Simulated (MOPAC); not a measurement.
# CH4FNbOS (SMILES [CH3][Nb]([OH])([F])=[S]) at PM6

Aim: the adiabatic ionisation energy of CH4FNbOS at PM6, from 2 runs. 

The calculation is run with MOPAC 23.2.5.

### 1 The system as given

The species is CH4FNbOS (9 atoms), meant as a singlet with charge 0. SMILES: `[CH3][Nb]([OH])([F])=[S]`. All atoms were displaced at random from a relaxed shape. The run starts from this shape.

Bond lengths: C1–Nb2 2.141 Å, Nb2–O3 1.844 Å, Nb2–F4 1.860 Å, Nb2–S5 2.136 Å, C1–H6 1.075 Å, C1–H7 1.116 Å, C1–H8 1.093 Å, O3–H9 0.968 Å. Some angles: C1–Nb2–O3 106.5°, C1–Nb2–F4 108.1°, C1–Nb2–S5 104.5°, O3–Nb2–F4 114.5°, O3–Nb2–S5 111.0°, F4–Nb2–S5 111.5°, Nb2–C1–H6 111.0°, Nb2–C1–H7 109.6°, Nb2–C1–H8 107.8°, Nb2–O3–H9 133.0°.

### 2 A structure relaxation at PM6

The input, calc.mop:

```
PM6 EF SINGLET BONDS DISP PRECISE CYCLES=300 GNORM=0.02 AUX(PRECISION=6) THREADS=1
CH4FNbOS

C -1.338091 1 0.166209 1 -0.255322 1
Nb 0.781706 1 -0.131699 1 -0.254497 1
O 1.212692 1 -0.827348 1 1.398525 1
F 1.209378 1 -1.233881 1 -1.690315 1
S 1.598818 1 1.826814 1 -0.498968 1
H -1.632148 1 0.846152 1 0.523371 1
H -1.657929 1 0.584368 1 -1.239671 1
H -1.813616 1 -0.810648 1 -0.135059 1
H 1.713831 1 -0.479695 1 2.150021 1
```

Started as:

```bash
$ mopac calc.mop
```

calc.out:

```text
MOPAC v23.2.5
PM6 CALCULATION RESULTS

 *  PM6        - The PM6 Hamiltonian to be used
 *  SINGLET    - SPIN STATE DEFINED AS A SINGLET
 *  PRECISE    - TIGHTER CRITERIA TO BE USED
 *  EF         - USE EF ROUTINE FOR MINIMUM SEARCH
 *  THREADS=1  - MULTI-THREADING NOT USED
 *  CYCLES=    - DO A MAXIMUM OF 300 STEPS
 *  GNORM      - EXIT WHEN GRADIENT NORM DROPS BELOW 0.020
 *  AUX        - OUTPUT AUXILIARY INFORMATION
 *  DISP       - PRINT DISPERSION AND HYDROGEN BOND ENERGIES
 *  BONDS      - FINAL BOND-ORDER MATRIX TO BE PRINTED
PM6 EF SINGLET BONDS DISP PRECISE CYCLES=300 GNORM=0.02 AUX(PRECISION=6) THREADS=1
 CH4FNbOS

   ATOM   CHEMICAL          X               Y               Z
  NUMBER   SYMBOL      (ANGSTROMS)     (ANGSTROMS)     (ANGSTROMS)

     1       C         -1.33809100  *   0.16620900  *  -0.25532200  *
     2      Nb          0.78170600  *  -0.13169900  *  -0.25449700  *
     3       O          1.21269200  *  -0.82734800  *   1.39852500  *
     4       F          1.20937800  *  -1.23388100  *  -1.69031500  *
     5       S          1.59881800  *   1.82681400  *  -0.49896800  *
     6       H         -1.63214800  *   0.84615200  *   0.52337100  *
     7       H         -1.65792900  *   0.58436800  *  -1.23967100  *
     8       H         -1.81361600  *  -0.81064800  *  -0.13505900  *
     9       H          1.71383100  *  -0.47969500  *   2.15002100  *

          CARTESIAN COORDINATES

    NO.       ATOM           X           Y           Z

     1         C         -1.3381      0.1662     -0.2553
     2        Nb          0.7817     -0.1317     -0.2545
     3         O          1.2127     -0.8273      1.3985
     4         F          1.2094     -1.2339     -1.6903
     5         S          1.5988      1.8268     -0.4990
     6         H         -1.6321      0.8462      0.5234
     7         H         -1.6579      0.5844     -1.2397
     8         H         -1.8136     -0.8106     -0.1351
     9         H          1.7138     -0.4797      2.1500

           Empirical Formula: C H4 O Nb F S  =     9 atoms

      MOLECULAR POINT GROUP   :   C1

 SINGLET STATE CALCULATION

      RHF CALCULATION, NO. OF DOUBLY OCCUPIED LEVELS = 16

          Geometry optimization using EF

          DIAGONAL MATRIX USED AS START HESSIAN

 CYCLE:     1 TIME:   0.008 TIME LEFT:  2.00D  GRAD.:    83.047 HEAT: -139.2735
 CYCLE:     2 TIME:   0.008 TIME LEFT:  2.00D  GRAD.:    63.745 HEAT: -141.2213
 CYCLE:     3 TIME:   0.000 TIME LEFT:  2.00D  GRAD.:    33.776 HEAT: -142.2052
 CYCLE:     4 TIME:   0.008 TIME LEFT:  2.00D  GRAD.:    16.861 HEAT: -142.6576
 CYCLE:     5 TIME:   0.000 TIME LEFT:  2.00D  GRAD.:    23.414 HEAT: -142.7276
 CYCLE:     6 TIME:   0.008 TIME LEFT:  2.00D  GRAD.:    11.964 HEAT: -142.9898
 CYCLE:     7 TIME:   0.000 TIME LEFT:  2.00D  GRAD.:     8.023 HEAT: -143.1480
 CYCLE:     8 TIME:   0.000 TIME LEFT:  2.00D  GRAD.:     9.640 HEAT: -143.2117
 CYCLE:     9 TIME:   0.008 TIME LEFT:  2.00D  GRAD.:     8.634 HEAT: -143.2456
 CYCLE:    10 TIME:   0.000 TIME LEFT:  2.00D  GRAD.:     6.929 HEAT: -143.2788
 CYCLE:    11 TIME:   0.000 TIME LEFT:  2.00D  GRAD.:     5.340 HEAT: -143.3184
 CYCLE:    12 TIME:   0.008 TIME LEFT:  2.00D  GRAD.:     3.586 HEAT: -143.3539
 CYCLE:    13 TIME:   0.000 TIME LEFT:  2.00D  GRAD.:     2.558 HEAT: -143.3818
 CYCLE:    14 TIME:   0.000 TIME LEFT:  2.00D  GRAD.:     2.628 HEAT: -143.3957
 CYCLE:    15 TIME:   0.008 TIME LEFT:  2.00D  GRAD.:     2.176 HEAT: -143.4218
 CYCLE:    16 TIME:   0.000 TIME LEFT:  2.00D  GRAD.:     1.534 HEAT: -143.4312
 CYCLE:    17 TIME:   0.000 TIME LEFT:  2.00D  GRAD.:     1.257 HEAT: -143.4348
 CYCLE:    18 TIME:   0.000 TIME LEFT:  2.00D  GRAD.:     1.268 HEAT: -143.4381
 CYCLE:    19 TIME:   0.008 TIME LEFT:  2.00D  GRAD.:     1.458 HEAT: -143.4454
 CYCLE:    20 TIME:   0.000 TIME LEFT:  2.00D  GRAD.:     1.089 HEAT: -143.4495
 CYCLE:    21 TIME:   0.000 TIME LEFT:  2.00D  GRAD.:     0.886 HEAT: -143.4527
 CYCLE:    22 TIME:   0.008 TIME LEFT:  2.00D  GRAD.:     0.595 HEAT: -143.4536
 CYCLE:    23 TIME:   0.000 TIME LEFT:  2.00D  GRAD.:     0.425 HEAT: -143.4542
 CYCLE:    24 TIME:   0.000 TIME LEFT:  2.00D  GRAD.:     0.370 HEAT: -143.4552
 CYCLE:    25 TIME:   0.008 TIME LEFT:  2.00D  GRAD.:     0.400 HEAT: -143.4557
 CYCLE:    26 TIME:   0.000 TIME LEFT:  2.00D  GRAD.:     0.333 HEAT: -143.4560
 CYCLE:    27 TIME:   0.000 TIME LEFT:  2.00D  GRAD.:     0.257 HEAT: -143.4562
 CYCLE:    28 TIME:   0.008 TIME LEFT:  2.00D  GRAD.:     0.245 HEAT: -143.4564
 CYCLE:    29 TIME:   0.000 TIME LEFT:  2.00D  GRAD.:     0.325 HEAT: -143.4568
 CYCLE:    30 TIME:   0.000 TIME LEFT:  2.00D  GRAD.:     0.351 HEAT: -143.4570
 CYCLE:    31 TIME:   0.008 TIME LEFT:  2.00D  GRAD.:     0.388 HEAT: -143.4575
 CYCLE:    32 TIME:   0.000 TIME LEFT:  2.00D  GRAD.:     0.333 HEAT: -143.4579
 CYCLE:    33 TIME:   0.000 TIME LEFT:  2.00D  GRAD.:     0.279 HEAT: -143.4584
 CYCLE:    34 TIME:   0.000 TIME LEFT:  2.00D  GRAD.:     0.210 HEAT: -143.4585
 CYCLE:    35 TIME:   0.008 TIME LEFT:  2.00D  GRAD.:     0.162 HEAT: -143.4587
 CYCLE:    36 TIME:   0.000 TIME LEFT:  2.00D  GRAD.:     0.195 HEAT: -143.4589
 CYCLE:    37 TIME:   0.000 TIME LEFT:  2.00D  GRAD.:     0.365 HEAT: -143.4594
 CYCLE:    38 TIME:   0.008 TIME LEFT:  2.00D  GRAD.:     0.449 HEAT: -143.4599
 CYCLE:    39 TIME:   0.000 TIME LEFT:  2.00D  GRAD.:     0.442 HEAT: -143.4606
 CYCLE:    40 TIME:   0.000 TIME LEFT:  2.00D  GRAD.:     0.371 HEAT: -143.4609
 CYCLE:    41 TIME:   0.008 TIME LEFT:  2.00D  GRAD.:     0.457 HEAT: -143.4615
 CYCLE:    42 TIME:   0.000 TIME LEFT:  2.00D  GRAD.:     0.500 HEAT: -143.4619
 CYCLE:    43 TIME:   0.000 TIME LEFT:  2.00D  GRAD.:     0.966 HEAT: -143.4616
 CYCLE:    44 TIME:   0.008 TIME LEFT:  2.00D  GRAD.:     0.508 HEAT: -143.4632
 CYCLE:    45 TIME:   0.000 TIME LEFT:  2.00D  GRAD.:     0.282 HEAT: -143.4634
 CYCLE:    46 TIME:   0.000 TIME LEFT:  2.00D  GRAD.:     0.324 HEAT: -143.4636
 CYCLE:    47 TIME:   0.008 TIME LEFT:  2.00D  GRAD.:     0.286 HEAT: -143.4637
 CYCLE:    48 TIME:   0.000 TIME LEFT:  2.00D  GRAD.:     0.570 HEAT: -143.4652
 CYCLE:    49 TIME:   0.000 TIME LEFT:  2.00D  GRAD.:     0.323 HEAT: -143.4658
 CYCLE:    50 TIME:   0.000 TIME LEFT:  2.00D  GRAD.:     1.370 HEAT: -143.4649
 CYCLE:    51 TIME:   0.008 TIME LEFT:  2.00D  GRAD.:     0.098 HEAT: -143.4662
 CYCLE:    52 TIME:   0.000 TIME LEFT:  2.00D  GRAD.:     0.059 HEAT: -143.4663
 CYCLE:    53 TIME:   0.000 TIME LEFT:  2.00D  GRAD.:     0.192 HEAT: -143.4664
 CYCLE:    54 TIME:   0.008 TIME LEFT:  2.00D  GRAD.:     0.438 HEAT: -143.4663
 CYCLE:    55 TIME:   0.000 TIME LEFT:  2.00D  GRAD.:     0.086 HEAT: -143.4664
 CYCLE:    56 TIME:   0.000 TIME LEFT:  2.00D  GRAD.:     0.021 HEAT: -143.4664
 CYCLE:    57 TIME:   0.008 TIME LEFT:  2.00D  GRAD.:     0.018 HEAT: -143.4664

     GRADIENT =  0.01808 IS LESS THAN CUTOFF =  0.02000

 -------------------------------------------------------------------------------
 PM6 EF SINGLET BONDS DISP PRECISE CYCLES=300 GNORM=0.02 AUX(PRECISION=6) THREADS=1
 CH4FNbOS

     GEOMETRY OPTIMISED USING EIGENVECTOR FOLLOWING (EF).
     SCF FIELD WAS ACHIEVED

                              PM6 CALCULATION

          FINAL HEAT OF FORMATION =       -143.46643 KCAL/MOL =    -600.26354 KJ/MOL

          TOTAL ENERGY            =     -28339.95983 KCAL/MOL = ELECTRONIC ENERGY + CORE-CORE REPULSION
          ENERGY OF ATOMS         =      28196.49340 KCAL/MOL
                              SUM =       -143.46643 KCAL/MOL
          DISPERSION ENERGY       =          0.00000 KCAL/MOL
                              SUM =       -143.46643 KCAL/MOL = FINAL HEAT OF FORMATION

          TOTAL ENERGY            =      -1228.93697 EV
          ELECTRONIC ENERGY       =      -3265.35292 EV
          CORE-CORE REPULSION     =       2036.41595 EV
          COSMO AREA              =        153.87 SQUARE ANGSTROMS
          COSMO VOLUME            =        170.53 CUBIC ANGSTROMS

          GRADIENT NORM           =          0.01808          =       0.00603 PER ATOM
          IONIZATION POTENTIAL    =          9.084633 EV
          HOMO LUMO ENERGIES (EV) =         -9.085 -0.398
          NO. OF FILLED LEVELS    =         16
          MOLECULAR WEIGHT        =        176.0068         POINT GROUP:  C1

          MOLECULAR DIMENSIONS (Angstroms)

            Atom       Atom       Distance
            H     9    H     7     4.96707
            H     6    F     4     4.18568
            S     5    H     8     3.94063

          SCF CALCULATIONS        =         62

          WALL-CLOCK TIME         =      0.156 SECONDS
          COMPUTATION TIME        =      0.153 SECONDS

   ATOM   CHEMICAL          X               Y               Z
  NUMBER   SYMBOL      (ANGSTROMS)     (ANGSTROMS)     (ANGSTROMS)

     1       C         -1.40755016  *   0.21014940  *  -0.24508259  *
     2      Nb          0.75588848  *  -0.16413588  *  -0.24146718  *
     3       O          1.24205471  *  -0.80960282  *   1.43792028  *
     4       F          1.32340969  *  -1.18498043  *  -1.75596773  *
     5       S          1.58328335  *   1.80077398  *  -0.52719928  *
     6       H         -1.63156059  *   0.99688005  *   0.47005328  *
     7       H         -1.65786758  *   0.51089631  *  -1.26246829  *
     8       H         -1.87188228  *  -0.73588086  *   0.02924518  *
     9       H          1.73464650  *  -0.60812319  *   2.18868662  *

                             CARTESIAN COORDINATES

   1    C       -1.407550156     0.210149399    -0.245082593
   2   Nb        0.755888476    -0.164135883    -0.241467176
   3    O        1.242054713    -0.809602824     1.437920283
   4    F        1.323409687    -1.184980425    -1.755967731
   5    S        1.583283350     1.800773978    -0.527199284
   6    H       -1.631560585     0.996880047     0.470053276
   7    H       -1.657867582     0.510896315    -1.262468292
   8    H       -1.871882279    -0.735880857     0.029245183
   9    H        1.734646497    -0.608123186     2.188686622

           Empirical Formula: C H4 O Nb F S  =     9 atoms

      MOLECULAR POINT GROUP   :   C1

                  EIGENVALUES
 -38.86490 -29.91276 -27.02239 -24.03659 -19.10489 -15.07626 -14.65120 -14.55738
 -14.11516 -13.63433 -13.21330 -12.93923 -10.97932  -9.88998  -9.16679  -9.08463
  -0.39779  -0.19751   0.60982   0.68986   1.04710   2.37456   2.47363   2.49779
   2.52365   2.56193   3.26906   4.33165   4.69231   4.86701   6.05673   6.28243
   6.31091   7.16129

              NET ATOMIC CHARGES AND DIPOLE CONTRIBUTIONS

  ATOM NO.   TYPE          CHARGE      No. of ELECS.   s-Pop       p-Pop       d-Pop
    1          C          -0.601270        4.6013     1.09401     3.50727
    2         Nb           0.905984        4.0940     0.70608     0.51756     2.87038
    3          O          -0.483027        6.4830     1.63346     4.84957
    4          F          -0.351217        7.3512     1.94683     5.40439
    5          S          -0.301187        6.3012     1.92806     4.28542     0.08771
    6          H           0.165195        0.8348     0.83481
    7          H           0.165672        0.8343     0.83433
    8          H           0.156913        0.8431     0.84309
    9          H           0.342938        0.6571     0.65706
 DIPOLE           X         Y         Z       TOTAL
 POINT-CHG.    -1.218    -0.408     3.041     3.301
 HYBRID         0.372    -0.118    -0.361     0.532
 SUM           -0.846    -0.526     2.680     2.859

          ATOMIC ORBITAL ELECTRON POPULATIONS

     Atom    s        px        py        pz      x^2-y^2     xz        z^2       yz        xy
    1  C   1.09401   1.22272   1.14163   1.14292
    2 Nb   0.70608   0.19927   0.13694   0.18134   0.77354   0.40019   0.54366   0.58155   0.57144
    3  O   1.63346   1.66013   1.74611   1.44333
    4  F   1.94683   1.87494   1.82104   1.70840
    5  S   1.92806   1.44548   1.31382   1.52612   0.02671   0.00408   0.00939   0.02124   0.02629
    6  H   0.83481
    7  H   0.83433
    8  H   0.84309
    9  H   0.65706

          BONDING CONTRIBUTION OF EACH M.O.

  0.2308  1.3317  0.4925  2.0526  1.6701  1.0130  0.5456  0.9864  1.1792  1.7607
  1.4490  0.7213  1.6047  1.5996  1.4121  1.2093 -1.3829 -1.4985 -1.3151 -1.1050
 -1.4578 -0.3506 -0.0695 -0.0153 -0.1817 -0.1955 -1.4151 -0.8871 -0.8580 -1.0695
 -1.7304 -1.9253 -1.9266 -1.8746

            (VALENCIES)   BOND ORDERS

     1  C     (3.900)     2 Nb 1.025     6  H 0.945     8  H 0.945     7  H 0.940     5  S 0.018     3  O 0.015
                          4  F 0.011

     2 Nb     (5.762)     5  S 2.302     3  O 1.348     1  C 1.025     4  F 1.003     7  H 0.027     8  H 0.024
                          6  H 0.022     9  H 0.010

     3  O     (2.286)     2 Nb 1.348     9  H 0.853     5  S 0.036     4  F 0.030     1  C 0.015

     4  F     (1.086)     2 Nb 1.003     5  S 0.039     3  O 0.030     1  C 0.011

     5  S     (2.422)     2 Nb 2.302     4  F 0.039     3  O 0.036     1  C 0.018     9  H 0.018

     6  H     (0.973)     1  C 0.945     2 Nb 0.022

     7  H     (0.973)     1  C 0.940     2 Nb 0.027

     8  H     (0.975)     1  C 0.945     2 Nb 0.024

     9  H     (0.882)     3  O 0.853     5  S 0.018     2 Nb 0.010

 *                    *
 * JOB ENDED NORMALLY *
 *                    *

 TOTAL JOB TIME:             0.16 SECONDS

 == MOPAC DONE ==
```

Run time: 0.18 s. Hardware: 1 thread of Intel Xeon 6975P-C (Granite Rapids), shared host.

Step by step:

```
step  energy from the first frame kept (eV)  largest force (eV/Å)
   0                                 0.0000                2.1504
   3                                -0.1467                0.3921
   6                                -0.1680                0.2046
   9                                -0.1737                0.1633
  12                                -0.1782                0.0561
  15                                -0.1803                0.0454
  18                                -0.1809                0.0306
  21                                -0.1813                0.0132
  24                                -0.1814                0.0113
  27                                -0.1814                0.0057
  30                                -0.1814                0.0089
  33                                -0.1815                0.0042
  36                                -0.1815                0.0101
  39                                -0.1816                0.0101
  42                                -0.1816                0.0246
  45                                -0.1817                0.0074
  48                                -0.1818                0.0087
  51                                -0.1818                0.0016
  54                                -0.1818                0.0023
  56                                -0.1818                0.0004
```

After the run. Bond lengths: C1–Nb2 2.196 Å, Nb2–O3 1.864 Å, Nb2–F4 1.913 Å, Nb2–S5 2.151 Å, C1–H6 1.087 Å, C1–H7 1.090 Å, C1–H8 1.089 Å, O3–H9 0.920 Å. Some angles: C1–Nb2–O3 108.5°, C1–Nb2–F4 112.5°, C1–Nb2–S5 102.9°, O3–Nb2–F4 116.8°, O3–Nb2–S5 109.6°, F4–Nb2–S5 105.6°, Nb2–C1–H6 109.0°, Nb2–C1–H7 106.0°, Nb2–C1–H8 105.8°, Nb2–O3–H9 143.0°.

[end of part 1 of 2]
